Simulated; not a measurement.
**MnSe (Fm-3m): equation of state**

Program: an electronic-structure code. Level of theory: DFT PBE+U (U_eff = 3.9 eV on Mn 3d), scalar-relativistic, plane waves, PAW. These are calculated values, not measurements.

These runs use a low cutoff (300 eV) and a coarse mesh on purpose, to show what cheap settings give: their numbers aren't properties of the material.

## 1. Starting point

Symmetry: R-3m, No. 166, trigonal system. The conventional cell has a = 3.921 Å, b = 3.921 Å, c = 9.566 Å, α = 90.00°, β = 90.00°, γ = 120.00°. Around Mn (site symmetry -3m) lie 6 Se at 2.77 Å. Se (site symmetry -3m) has 6 Mn at 2.77 Å as nearest neighbours.

As a file:

```xyz
4
Lattice="-2.7578 -2.7578 5.5305 -5.5305 -2.7578 2.7578 -2.7578 -5.5305 2.7578" Properties=species:S:1:pos:R:3 pbc="T T T"
Mn    0.0000    0.0000    0.0000
Se    2.7689    2.7689    2.7764
Mn   -5.5231   -5.5231    5.5231
Se   -2.7541   -2.7541    8.2994
```

An earlier run at PBE+U (U_eff = 3.9 eV on Mn 3d) left this cell at 21.229 Å³/atom and -0.01 GPa (6×6×6 mesh). The large moments point both ways and cancel.

Volume factors to run: 0.980, 1.020, 0.960, 1.040.

## 2. Volume × 0.980

Contents of input.yaml:

```yaml
crystal:
  lattice:
    - [-2.7393199779, -2.7393199779, 5.4933584909]
    - [-5.4933584909, -2.7393199779, 2.7393199779]
    - [-2.7393199779, -5.4933584909, 2.7393199779]
  atoms:
    - { symbol: Mn, position: [0.0, 0.0, 0.0], spin: 4.97 }
    - { symbol: Se, position: [1.2499999999, -0.7500000001, -0.7500000001] }
    - { symbol: Mn, position: [0.5, 0.5, 0.5], spin: -4.97 }
    - { symbol: Se, position: [1.7500000001, -0.2499999999, -0.2499999999] }
basis:
  ecutwfc: 300
  ecutrho_ratio: 4
kpoints:
  mp_grid: { grid: [6, 6, 6] }
hamiltonian:
  xc: pbe
  hubbard:
    sites:
      - { species: Mn, l: d, u_eff: 3.9, starting_ns: start.occupation_matrices }
    ns_hold: { iters: 6 }
scf:
  occupations: { method: gaussian, width: 0.05 }
  lower_state_search: "off"
output:
  forces: true
  stress: true
  eigenvalues: true
  populations: true
magnetization:
  spin_polarized: true
relax:
  f_tol: 0.01
  max_steps: 40
  cell: { stress_tol: 0.1, fix: [volume] }
```

start.occupation_matrices holds the open shells' occupation matrices from the neighbouring geometry.

On the command line:

```console
$ dft run input.yaml --threads 1 --pin off --max-ram 2560MiB --backend cpu --events-out ev --progress --plain --runs-dir out
```

Q: Estimate wall time and peak memory on 1 thread of Intel Xeon Platinum 8559C (Emerald Rapids), shared host.

About 14 s, with a peak of 0.54 GiB.
